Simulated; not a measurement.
# Cs2Se: the cost of one run

Program: an electronic-structure code. Level of theory: DFT PBE, scalar-relativistic, plane waves, PAW. These are calculated values, not measurements.

## 1. The structure to begin with

It takes space group P-4m2 (No. 115, tetragonal). The conventional cell has a = 5.606 Å, b = 5.606 Å, c = 4.480 Å, α = 90.00°, β = 90.00°, γ = 90.00°. Cs (site symmetry 2mm) is surrounded by 4 Se at 3.58 to 3.60 Å and 4 Cs at 3.96 Å. Around Se (site symmetry -4m2) lie 8 Cs at 3.58 to 3.60 Å.

As a file:

```
Cs Se
1.0
     5.60567    0.00000    0.00000
     0.00000    5.60567    0.00000
     0.00000    0.00000    4.47951
Cs Se
2 1
Direct
  0.00000 0.50000 0.49599
  0.50000 0.00000 0.50401
  0.50000 0.50000 0.00000
```

A structure generator made this guess: random cell by space group and Wyckoff sites (P-4m2, No. 115). The dimensions are guesses.

## 2. A first look at the guess

input.yaml

```yaml
crystal:
  lattice:
    - [5.60567056, 0.0, 0.0]
    - [0.0, 5.60567056, 0.0]
    - [0.0, 0.0, 4.47950858]
  atoms:
    - { symbol: Cs, position: [0.0, 0.5, 0.49598574] }
    - { symbol: Cs, position: [0.5, 0.0, 0.50401426] }
    - { symbol: Se, position: [0.5, 0.5, 0.0] }
basis:
  ecutwfc: 420
kpoints:
  mp_grid: { grid: [4, 4, 4] }
hamiltonian:
  xc: pbe
scf:
  occupations: { method: gaussian, width: 0.1 }
  lower_state_search: "off"
output:
  forces: true
  stress: true
  eigenvalues: true
```

On the command line:

```
$ dft run input.yaml --threads 1 --pin off --max-ram 2560MiB --backend cpu --events-out ev --progress --plain --runs-dir out
```

**Question.** How long does this run take on 1 thread of AMD EPYC 9R45 (Zen 5), shared host, and how much memory does it need?

About 1.5 s, with a peak of 0.38 GiB.
